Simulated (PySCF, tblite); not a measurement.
# C₂H₆BrNSi: diradical character, part 2 of 3

tblite 0.8.0 and PySCF 2.14.0. Atoms count from 0.

## 8. Diradical character: wB97X/def2-SVP, geometry of multiplicity 3

What the job is given:

```
{"job": {"kind": "bs", "xc": "wB97X", "basis": "def2-SVP", "rks": true, "grid": 1}, "charge": 0, "high_spin_multiplicity": 3}
Si     1.405589    -0.287584     1.402361
Br     3.532873    -0.264511     0.654700
N      0.141442    -0.041661     0.240549
C     -0.469112     1.248681     0.011596
C     -0.538915    -1.139916    -0.408678
H     -1.522923     1.271088     0.346403
H     -0.456355     1.492228    -1.067032
H      0.080957     2.034888     0.546021
H     -0.035874    -2.090194    -0.184366
H     -1.594363    -1.219386    -0.088089
H     -0.532371    -0.998391    -1.505393
```

Level: wB97X/def2-SVP high-spin, broken-symmetry and restricted single points, gas phase.

What it wrote:

```text
high-spin state, multiplicity 3
final grid: 44056 points
cycle   1  E = -2997.6598722992  dE = -2.314e-02  |g| = 7.454e-02  |ddm| = 3.264e-01
cycle   2  E = -2997.6614453031  dE = -1.573e-03  |g| = 4.696e-02  |ddm| = 1.034e-01
cycle   3  E = -2997.6620895891  dE = -6.443e-04  |g| = 8.268e-03  |ddm| = 3.796e-02
cycle   4  E = -2997.6622933920  dE = -2.038e-04  |g| = 3.943e-03  |ddm| = 3.291e-02
cycle   5  E = -2997.6623644266  dE = -7.103e-05  |g| = 2.297e-03  |ddm| = 2.069e-02
cycle   6  E = -2997.6623924006  dE = -2.797e-05  |g| = 1.043e-03  |ddm| = 1.602e-02
cycle   7  E = -2997.6623980269  dE = -5.626e-06  |g| = 5.128e-04  |ddm| = 7.419e-03
cycle   8  E = -2997.6623991441  dE = -1.117e-06  |g| = 2.556e-04  |ddm| = 3.700e-03
cycle   9  E = -2997.6623992814  dE = -1.373e-07  |g| = 1.457e-04  |ddm| = 8.347e-04
cycle  10  E = -2997.6623993392  dE = -5.778e-08  |g| = 4.266e-05  |ddm| = 7.649e-04
cycle  11  E = -2997.6623993460  dE = -6.783e-09  |g| = 2.071e-05  |ddm| = 2.404e-04
converged SCF energy = -2997.6623993460

broken-symmetry state, M_S = 0, start: spins of the second site flipped
final grid: 44056 points
cycle   1  E = -2997.6794152386  dE = -2.834e-02  |g| = 5.622e-02  |ddm| = 3.643e-01
cycle   2  E = -2997.6914896854  dE = -1.207e-02  |g| = 3.697e-02  |ddm| = 2.364e-01
cycle   3  E = -2997.6970152556  dE = -5.526e-03  |g| = 3.272e-02  |ddm| = 1.516e-01
cycle   4  E = -2997.7036911847  dE = -6.676e-03  |g| = 1.626e-02  |ddm| = 2.826e-01
cycle   5  E = -2997.7052117702  dE = -1.521e-03  |g| = 1.110e-02  |ddm| = 1.085e-01
cycle   6  E = -2997.7065925577  dE = -1.381e-03  |g| = 6.600e-03  |ddm| = 1.607e-01
cycle   7  E = -2997.7070401069  dE = -4.475e-04  |g| = 4.613e-03  |ddm| = 8.988e-02
cycle   8  E = -2997.7073532605  dE = -3.132e-04  |g| = 2.654e-03  |ddm| = 9.841e-02
cycle   9  E = -2997.7074959623  dE = -1.427e-04  |g| = 1.476e-03  |ddm| = 8.033e-02
cycle  10  E = -2997.7075557200  dE = -5.976e-05  |g| = 8.031e-04  |ddm| = 6.378e-02
cycle  11  E = -2997.7075713248  dE = -1.560e-05  |g| = 2.780e-04  |ddm| = 4.015e-02
cycle  12  E = -2997.7075729739  dE = -1.649e-06  |g| = 1.357e-04  |ddm| = 1.154e-02
cycle  13  E = -2997.7075732561  dE = -2.822e-07  |g| = 5.220e-05  |ddm| = 3.999e-03
cycle  14  E = -2997.7075733536  dE = -9.746e-08  |g| = 2.968e-05  |ddm| = 2.451e-03
cycle  15  E = -2997.7075733930  dE = -3.943e-08  |g| = 1.611e-05  |ddm| = 1.911e-03
cycle  16  E = -2997.7075734015  dE = -8.468e-09  |g| = 6.294e-06  |ddm| = 1.144e-03
converged SCF energy = -2997.7075734015

<S^2> high spin = 2.0070, broken symmetry = 0.0000
E(HS) - E(BS) = 9914.56 cm-1
J_noodleman = -9914.56 cm-1
J_unprojected = -4957.28 cm-1
J_yamaguchi = -4939.90 cm-1

restricted closed-shell singlet
final grid: 44056 points
cycle   1  E = -2997.7046691315  dE = -4.220e-03  |g| = 1.149e-01  |ddm| = 3.336e-01
cycle   2  E = -2997.7047581688  dE = -8.904e-05  |g| = 1.161e-01  |ddm| = 1.806e-01
cycle   3  E = -2997.7075385929  dE = -2.780e-03  |g| = 7.472e-03  |ddm| = 9.341e-02
cycle   4  E = -2997.7075635746  dE = -2.498e-05  |g| = 3.343e-03  |ddm| = 1.218e-02
cycle   5  E = -2997.7075722065  dE = -8.632e-06  |g| = 1.008e-03  |ddm| = 9.863e-03
cycle   6  E = -2997.7075732754  dE = -1.069e-06  |g| = 2.772e-04  |ddm| = 3.500e-03
cycle   7  E = -2997.7075733947  dE = -1.193e-07  |g| = 8.298e-05  |ddm| = 1.380e-03
cycle   8  E = -2997.7075734012  dE = -6.552e-09  |g| = 2.386e-05  |ddm| = 3.210e-04
converged SCF energy = -2997.7075734012
```

Wall time 46 s (1 thread of Intel Xeon at 2.50GHz, shared host); peak memory 0.55 GiB.

The broken-symmetry state collapsed to a closed shell, so its J has no meaning.

Key values:

```tsv
quantity	value
closed shell less high spin	-28.3 kcal/mol
```

## 9. Diradical character: CASSCF and SC-NEVPT2/LANL2DZ (2,2) in tetrahydrofuran, geometry of multiplicity 3

The job, as its differences from that of step 8:

```diff
@@ -1,2 +1,2 @@
-{"job": {"kind": "bs", "xc": "wB97X", "basis": "def2-SVP", "rks": true, "grid": 1}, "charge": 0, "high_spin_multiplicity": 3}
+{"job": {"kind": "cas", "basis": "LANL2DZ", "active": "natural", "max": 8, "thr": 0.006, "orbitals": "high", "solvent": "tetrahydrofuran", "x2c": false}, "charge": 0, "high_spin_multiplicity": 3}
 Si     1.405589    -0.287584     1.402361
```

With the program's defaults for keys left out, this is: CASSCF and SC-NEVPT2/LANL2DZ spin states, IEF-PCM tetrahydrofuran.

What it wrote:

```text
start orbitals: natural orbitals of the high-spin HF determinant (converged)
active space: 2 electrons in 2 orbitals, 17 closed; orbitals optimised for multiplicities 3
macro   0  E = -150.2795570472  dE =  0.000e+00  |g| = 1.222e-02
macro   1  E = -150.2796273284  dE = -7.028e-05  |g| = 6.456e-03
macro   2  E = -150.2796713505  dE = -4.402e-05  |g| = 3.941e-03
macro   3  E = -150.2796781008  dE = -6.750e-06  |g| = 2.676e-03
macro   4  E = -150.2796803857  dE = -2.285e-06  |g| = 1.247e-03
macro   5  E = -150.2796806352  dE = -2.496e-07  |g| = 6.344e-04
macro   6  E = -150.2796806953  dE = -6.005e-08  |g| = 1.732e-04
CASSCF converged, mean energy = -150.2796806953
2S+1 = 3  root 0  E(CAS) = -150.27968070  E(NEVPT2) = -150.61161217  occupations 1.000 1.000
2S+1 = 1  root 0  E(CAS) = -150.29971626  E(NEVPT2) = -150.63565551  occupations 1.901 0.099
2S+1 = 1  root 1  E(CAS) = -150.18161959  E(NEVPT2) = -150.53937782  occupations 1.008 0.992
2S+1 = 1  root 2  E(CAS) = -150.07333974  E(NEVPT2) = -150.43906410  occupations 1.901 0.099
D(spin-spin) = -0.1582 cm-1, E/D = 0.174
```

Wall time 6.7 s (1 thread of Intel Xeon at 2.50GHz, shared host); peak memory 0.5 GiB.

The solvent's field is frozen at that of the high-spin determinant; only differences between these total energies have meaning.

J and the spin gap of this run are not to be taken as properties: the orbitals were optimised for multiplicity 3 alone, so the other state lies too high.

## 10. Diradical character: CASSCF and SC-NEVPT2/def2-SVPD (2,2) in dichloromethane, geometry of multiplicity 3

The job, as its differences from that of step 9:

```diff
@@ -1,2 +1,2 @@
-{"job": {"kind": "cas", "basis": "LANL2DZ", "active": "natural", "max": 8, "thr": 0.006, "orbitals": "high", "solvent": "tetrahydrofuran", "x2c": false}, "charge": 0, "high_spin_multiplicity": 3}
+{"job": {"kind": "cas", "basis": "def2-SVPD", "active": "natural", "max": 8, "x2c": false, "solvent": "dichloromethane"}, "charge": 0, "high_spin_multiplicity": 3}
 Si     1.405589    -0.287584     1.402361
```

Method: CASSCF and SC-NEVPT2/def2-SVPD spin states, IEF-PCM dichloromethane.

What it wrote:

```text
start orbitals: natural orbitals of the high-spin HF determinant (converged)
active space: 2 electrons in 2 orbitals, 36 closed; orbitals optimised for multiplicities 3 1
macro   0  E = -2994.5283121892  dE =  0.000e+00  |g| = 1.123e-01
macro   1  E = -2994.5308757049  dE = -2.564e-03  |g| = 3.826e-02
macro   2  E = -2994.5314394566  dE = -5.638e-04  |g| = 2.161e-02
macro   3  E = -2994.5315109635  dE = -7.151e-05  |g| = 9.996e-03
macro   4  E = -2994.5315280741  dE = -1.711e-05  |g| = 3.405e-03
macro   5  E = -2994.5315299564  dE = -1.882e-06  |g| = 1.249e-03
macro   6  E = -2994.5315302395  dE = -2.831e-07  |g| = 4.530e-04
macro   7  E = -2994.5315302784  dE = -3.891e-08  |g| = 2.006e-04
CASSCF converged, mean energy = -2994.5315302784
2S+1 = 3  root 0  E(CAS) = -2994.50944801  E(NEVPT2) = -2995.29018976  occupations 1.000 1.000
2S+1 = 1  root 0  E(CAS) = -2994.55361255  E(NEVPT2) = -2995.33956165  occupations 1.866 0.134
2S+1 = 1  root 1  E(CAS) = -2994.36729522  E(NEVPT2) = -2995.22333170  occupations 1.008 0.992
2S+1 = 1  root 2  E(CAS) = -2994.26905541  E(NEVPT2) = -2995.12245340  occupations 1.866 0.134
D(spin-spin) = -0.2448 cm-1, E/D = 0.091
D(spin-orbit) = -0.1518 cm-1, D(total) = 0.1915 cm-1, E/D = 0.255
```

It took 37 s on 1 thread of Intel Xeon at 2.50GHz, shared host; peak memory 0.69 GiB.

The solvent's field is frozen at that of the high-spin determinant; only differences between these total energies have meaning.

Key values:

```tsv
quantity	value
low less high spin (NEVPT2)	-31.0 kcal/mol
diradical index y0	0.13
zero-field D	0.192 cm⁻¹
```

## 11. Diradical character (C₂H₆BrNSi (quartet)): HF/def2-SVP, geometry of multiplicity 3

The job, as its differences from that of step 10:

```diff
@@ -1,2 +1,2 @@
-{"job": {"kind": "cas", "basis": "def2-SVPD", "active": "natural", "max": 8, "x2c": false, "solvent": "dichloromethane"}, "charge": 0, "high_spin_multiplicity": 3}
+{"job": {"kind": "bs", "xc": "HF", "basis": "def2-SVP", "rks": true, "grid": 1}, "charge": 0, "high_spin_multiplicity": 4}
 Si     1.405589    -0.287584     1.402361
```

Method: HF/def2-SVP high-spin, broken-symmetry and restricted single points, gas phase.

What it wrote:

```text
RuntimeError: Electron number 74 and spin 3 are not consistent
Note mol.spin = 2S = Nalpha - Nbeta, not 2S+1
```

Hardware: 1 thread of Intel Xeon at 2.50GHz, shared host.

Diagnosis: Charge and multiplicity don't fit the number of electrons: an even count needs an odd multiplicity, and the reverse. Cure: mend the charge or the multiplicity.

## 12. Diradical character: CASSCF and SC-NEVPT2/def2-SVP (2,2), geometry of multiplicity 1

What the job is given:

```
{"job": {"kind": "cas", "basis": "def2-SVP", "active": "magnetic"}, "charge": 0, "high_spin_multiplicity": 3}
Si     1.738887     0.469403     1.016652
Br     2.694889    -1.610215     1.055931
N      0.266246     0.160003     0.164040
C     -0.607598     1.305159    -0.010891
C     -0.273947    -1.050939    -0.409348
H     -1.590608     1.131212     0.461945
H     -0.779603     1.517579    -1.081100
H     -0.163283     2.203061     0.448178
H      0.424474    -1.886233    -0.276870
H     -1.234028    -1.315641     0.068766
H     -0.464481    -0.918147    -1.489230
```

Level: CASSCF and SC-NEVPT2/def2-SVP spin states, gas phase.

What it wrote:

```text
start orbitals: natural orbitals of the high-spin HF determinant (converged)
active space: 2 electrons in 2 orbitals, 36 closed; orbitals optimised for multiplicities 3 1
macro   0  E = -2994.5149345629  dE =  0.000e+00  |g| = 1.288e-01
macro   1  E = -2994.5178843434  dE = -2.950e-03  |g| = 4.317e-02
macro   2  E = -2994.5182617833  dE = -3.774e-04  |g| = 2.548e-02
macro   3  E = -2994.5183157963  dE = -5.401e-05  |g| = 6.873e-03
macro   4  E = -2994.5183237441  dE = -7.948e-06  |g| = 2.393e-03
macro   5  E = -2994.5183247961  dE = -1.052e-06  |g| = 7.456e-04
macro   6  E = -2994.5183248719  dE = -7.575e-08  |g| = 2.696e-04
CASSCF converged, mean energy = -2994.5183248719
2S+1 = 3  root 0  E(CAS) = -2994.46954572  E(NEVPT2) = -2995.21548443  occupations 1.000 1.000
2S+1 = 1  root 0  E(CAS) = -2994.56710403  E(NEVPT2) = -2995.32499367  occupations 1.940 0.060
2S+1 = 1  root 1  E(CAS) = -2994.33655326  E(NEVPT2) = -2995.14194707  occupations 1.004 0.996
2S+1 = 1  root 2  E(CAS) = -2994.17719255  E(NEVPT2) = -2994.98296328  occupations 1.940 0.060
D(spin-spin) = -0.2593 cm-1, E/D = 0.098
D(spin-orbit) = -0.0284 cm-1, D(total) = -0.2451 cm-1, E/D = 0.060
```

It took 17 s on 1 thread of Intel Xeon at 2.50GHz, shared host; peak memory 0.37 GiB.

In short:

```tsv
quantity	value
low less high spin (NEVPT2)	-68.7 kcal/mol
diradical index y0	0.06
zero-field D	-0.245 cm⁻¹
```

## 13. Diradical character: HF/def2-SVP, geometry of multiplicity 1

The job, as its differences from that of step 12:

```diff
@@ -1,2 +1,2 @@
-{"job": {"kind": "cas", "basis": "def2-SVP", "active": "magnetic"}, "charge": 0, "high_spin_multiplicity": 3}
+{"job": {"kind": "bs", "xc": "HF", "basis": "def2-SVP", "rks": true, "grid": 1}, "charge": 0, "high_spin_multiplicity": 3}
 Si     1.738887     0.469403     1.016652
```

With the program's defaults for keys left out, this is: HF/def2-SVP high-spin, broken-symmetry and restricted single points, gas phase.

What it wrote:

```text
high-spin state, multiplicity 3
final grid: 90640 points
cycle   1  E = -2994.3862387218  dE = -4.494e-01  |g| = 2.923e-01  |ddm| = 2.420e+00
cycle   2  E = -2994.4598068108  dE = -7.357e-02  |g| = 1.184e-01  |ddm| = 5.190e-01
cycle   3  E = -2994.4711317909  dE = -1.132e-02  |g| = 4.848e-02  |ddm| = 1.853e-01
cycle   4  E = -2994.4740432345  dE = -2.911e-03  |g| = 1.757e-02  |ddm| = 1.016e-01
cycle   5  E = -2994.4745128082  dE = -4.696e-04  |g| = 8.052e-03  |ddm| = 3.806e-02
cycle   6  E = -2994.4746847452  dE = -1.719e-04  |g| = 4.221e-03  |ddm| = 2.723e-02
cycle   7  E = -2994.4747282447  dE = -4.350e-05  |g| = 2.292e-03  |ddm| = 1.328e-02
cycle   8  E = -2994.4747462811  dE = -1.804e-05  |g| = 9.048e-04  |ddm| = 1.097e-02
cycle   9  E = -2994.4747491497  dE = -2.869e-06  |g| = 3.877e-04  |ddm| = 4.447e-03
cycle  10  E = -2994.4747496575  dE = -5.078e-07  |g| = 1.841e-04  |ddm| = 1.800e-03
cycle  11  E = -2994.4747497769  dE = -1.194e-07  |g| = 7.708e-05  |ddm| = 9.845e-04
cycle  12  E = -2994.4747497980  dE = -2.107e-08  |g| = 3.327e-05  |ddm| = 4.018e-04
cycle  13  E = -2994.4747498019  dE = -3.934e-09  |g| = 1.608e-05  |ddm| = 1.700e-04
converged SCF energy = -2994.4747498019

broken-symmetry state, M_S = 0, start: spins of the second site flipped
final grid: 44056 points
cycle   1  E = -2994.5171570424  dE = -6.373e-02  |g| = 7.793e-02  |ddm| = 4.551e-01
cycle   2  E = -2994.5364694915  dE = -1.931e-02  |g| = 4.901e-02  |ddm| = 2.302e-01
cycle   3  E = -2994.5493221103  dE = -1.285e-02  |g| = 3.000e-02  |ddm| = 2.678e-01
cycle   4  E = -2994.5526608835  dE = -3.339e-03  |g| = 1.999e-02  |ddm| = 1.157e-01
cycle   5  E = -2994.5560737871  dE = -3.413e-03  |g| = 9.829e-03  |ddm| = 2.018e-01
cycle   6  E = -2994.5570372429  dE = -9.635e-04  |g| = 5.695e-03  |ddm| = 1.166e-01
cycle   7  E = -2994.5574178290  dE = -3.806e-04  |g| = 3.132e-03  |ddm| = 8.347e-02
cycle   8  E = -2994.5575763688  dE = -1.585e-04  |g| = 1.571e-03  |ddm| = 6.750e-02
cycle   9  E = -2994.5576198318  dE = -4.346e-05  |g| = 5.677e-04  |ddm| = 4.647e-02
cycle  10  E = -2994.5576230379  dE = -3.206e-06  |g| = 1.765e-04  |ddm| = 1.592e-02
cycle  11  E = -2994.5576230780  dE = -4.006e-08  |g| = 6.416e-05  |ddm| = 1.225e-03
cycle  12  E = -2994.5576230979  dE = -1.994e-08  |g| = 2.286e-05  |ddm| = 1.520e-03
cycle  13  E = -2994.5576230993  dE = -1.442e-09  |g| = 1.160e-05  |ddm| = 8.948e-05
converged SCF energy = -2994.5576230993

<S^2> high spin = 2.0069, broken symmetry = 0.0000
E(HS) - E(BS) = 18188.59 cm-1
J_noodleman = -18188.59 cm-1
J_unprojected = -9094.29 cm-1
J_yamaguchi = -9062.99 cm-1

restricted closed-shell singlet
final grid: 44056 points
cycle   1  E = -2994.5563808424  dE = -9.315e-03  |g| = 4.075e-02  |ddm| = 3.112e-01
cycle   2  E = -2994.5573095908  dE = -9.287e-04  |g| = 2.567e-02  |ddm| = 7.777e-02
cycle   3  E = -2994.5575210300  dE = -2.114e-04  |g| = 8.785e-03  |ddm| = 2.660e-02
cycle   4  E = -2994.5576145880  dE = -9.356e-05  |g| = 3.187e-03  |ddm| = 2.723e-02
cycle   5  E = -2994.5576221924  dE = -7.604e-06  |g| = 9.643e-04  |ddm| = 7.414e-03
cycle   6  E = -2994.5576230309  dE = -8.386e-07  |g| = 2.770e-04  |ddm| = 2.921e-03
cycle   7  E = -2994.5576230922  dE = -6.122e-08  |g| = 8.686e-05  |ddm| = 7.720e-04
cycle   8  E = -2994.5576231002  dE = -8.048e-09  |g| = 2.492e-05  |ddm| = 3.128e-04
converged SCF energy = -2994.5576231002
```

Run time: 9.1 s. Hardware: 1 thread of Intel Xeon at 2.50GHz, shared host; peak memory 0.36 GiB.

The broken-symmetry state collapsed to a closed shell, so its J has no meaning.

Key values:

```tsv
quantity	value
closed shell less high spin	-52.0 kcal/mol
```

## 14. Diradical character: M06/def2-SVP, geometry of multiplicity 1

The job, as its differences from that of step 13:

```diff
@@ -1,2 +1,2 @@
-{"job": {"kind": "bs", "xc": "HF", "basis": "def2-SVP", "rks": true, "grid": 1}, "charge": 0, "high_spin_multiplicity": 3}
+{"job": {"kind": "bs", "xc": "M06", "basis": "def2-SVP", "rks": true, "grid": 2}, "charge": 0, "high_spin_multiplicity": 3}
 Si     1.738887     0.469403     1.016652
```

With the program's defaults for keys left out, this is: M06/def2-SVP high-spin, broken-symmetry and restricted single points, gas phase.

What it wrote:

```text
high-spin state, multiplicity 3
final grid: 90640 points
cycle   1  E = -2997.4294137530  dE = -3.387e-02  |g| = 1.075e-01  |ddm| = 5.362e-01
cycle   2  E = -2997.4272958323  dE =  2.118e-03  |g| = 1.201e-01  |ddm| = 2.945e-01
cycle   3  E = -2997.4360289086  dE = -8.733e-03  |g| = 1.587e-02  |ddm| = 1.842e-01
cycle   4  E = -2997.4361841485  dE = -1.552e-04  |g| = 4.629e-03  |ddm| = 2.482e-02
cycle   5  E = -2997.4361939063  dE = -9.758e-06  |g| = 2.244e-03  |ddm| = 7.125e-03
cycle   6  E = -2997.4361964830  dE = -2.577e-06  |g| = 9.448e-04  |ddm| = 3.166e-03
cycle   7  E = -2997.4361968993  dE = -4.163e-07  |g| = 1.975e-04  |ddm| = 9.613e-04
cycle   8  E = -2997.4361969440  dE = -4.477e-08  |g| = 8.551e-05  |ddm| = 4.995e-04
cycle   9  E = -2997.4361969555  dE = -1.145e-08  |g| = 3.101e-05  |ddm| = 2.682e-04
cycle  10  E = -2997.4361969592  dE = -3.721e-09  |g| = 1.432e-05  |ddm| = 2.021e-04
converged SCF energy = -2997.4361969592

broken-symmetry state, M_S = 0, start: spins of the second site flipped
final grid: 90640 points
cycle   1  E = -2997.5299316715  dE = -1.031e-01  |g| = 7.956e-02  |ddm| = 9.284e-01
cycle   2  E = -2997.5430938114  dE = -1.316e-02  |g| = 8.882e-02  |ddm| = 3.471e-01
cycle   3  E = -2997.5485654904  dE = -5.472e-03  |g| = 3.669e-02  |ddm| = 1.260e-01
cycle   4  E = -2997.5517990332  dE = -3.234e-03  |g| = 1.726e-02  |ddm| = 1.393e-01
cycle   5  E = -2997.5527116023  dE = -9.126e-04  |g| = 8.783e-03  |ddm| = 9.267e-02
cycle   6  E = -2997.5528456135  dE = -1.340e-04  |g| = 2.812e-03  |ddm| = 3.606e-02
cycle   7  E = -2997.5528582537  dE = -1.264e-05  |g| = 1.059e-03  |ddm| = 9.415e-03
cycle   8  E = -2997.5528601089  dE = -1.855e-06  |g| = 3.285e-04  |ddm| = 4.379e-03
cycle   9  E = -2997.5528601975  dE = -8.860e-08  |g| = 1.316e-04  |ddm| = 8.680e-04
cycle  10  E = -2997.5528602077  dE = -1.021e-08  |g| = 3.205e-05  |ddm| = 1.688e-04
cycle  11  E = -2997.5528602086  dE = -9.218e-10  |g| = 1.056e-05  |ddm| = 7.533e-05
converged SCF energy = -2997.5528602086

<S^2> high spin = 2.0035, broken symmetry = 0.0000
E(HS) - E(BS) = 25604.62 cm-1
J_noodleman = -25604.62 cm-1
J_unprojected = -12802.31 cm-1
J_yamaguchi = -12780.12 cm-1

restricted closed-shell singlet
final grid: 90640 points
cycle   1  E = -2997.5477130290  dE = -2.992e-03  |g| = 1.415e-01  |ddm| = 4.810e-01
cycle   2  E = -2997.5355712675  dE =  1.214e-02  |g| = 2.687e-01  |ddm| = 3.935e-01
cycle   3  E = -2997.5527767547  dE = -1.721e-02  |g| = 1.863e-02  |ddm| = 2.419e-01
cycle   4  E = -2997.5528560788  dE = -7.932e-05  |g| = 3.820e-03  |ddm| = 2.307e-02
cycle   5  E = -2997.5528598199  dE = -3.741e-06  |g| = 1.015e-03  |ddm| = 7.247e-03
cycle   6  E = -2997.5528601935  dE = -3.736e-07  |g| = 2.002e-04  |ddm| = 1.942e-03
cycle   7  E = -2997.5528602071  dE = -1.359e-08  |g| = 7.673e-05  |ddm| = 3.979e-04
cycle   8  E = -2997.5528602086  dE = -1.518e-09  |g| = 1.966e-05  |ddm| = 9.040e-05
converged SCF energy = -2997.5528602086
```

Run time: 80 s. Hardware: 1 thread of Intel Xeon at 2.50GHz, shared host; peak memory 0.57 GiB.

The broken-symmetry state collapsed to a closed shell, so its J has no meaning.

From this job:

```tsv
quantity	value
closed shell less high spin	-73.2 kcal/mol
```

(Continued in part 3 of 3.)
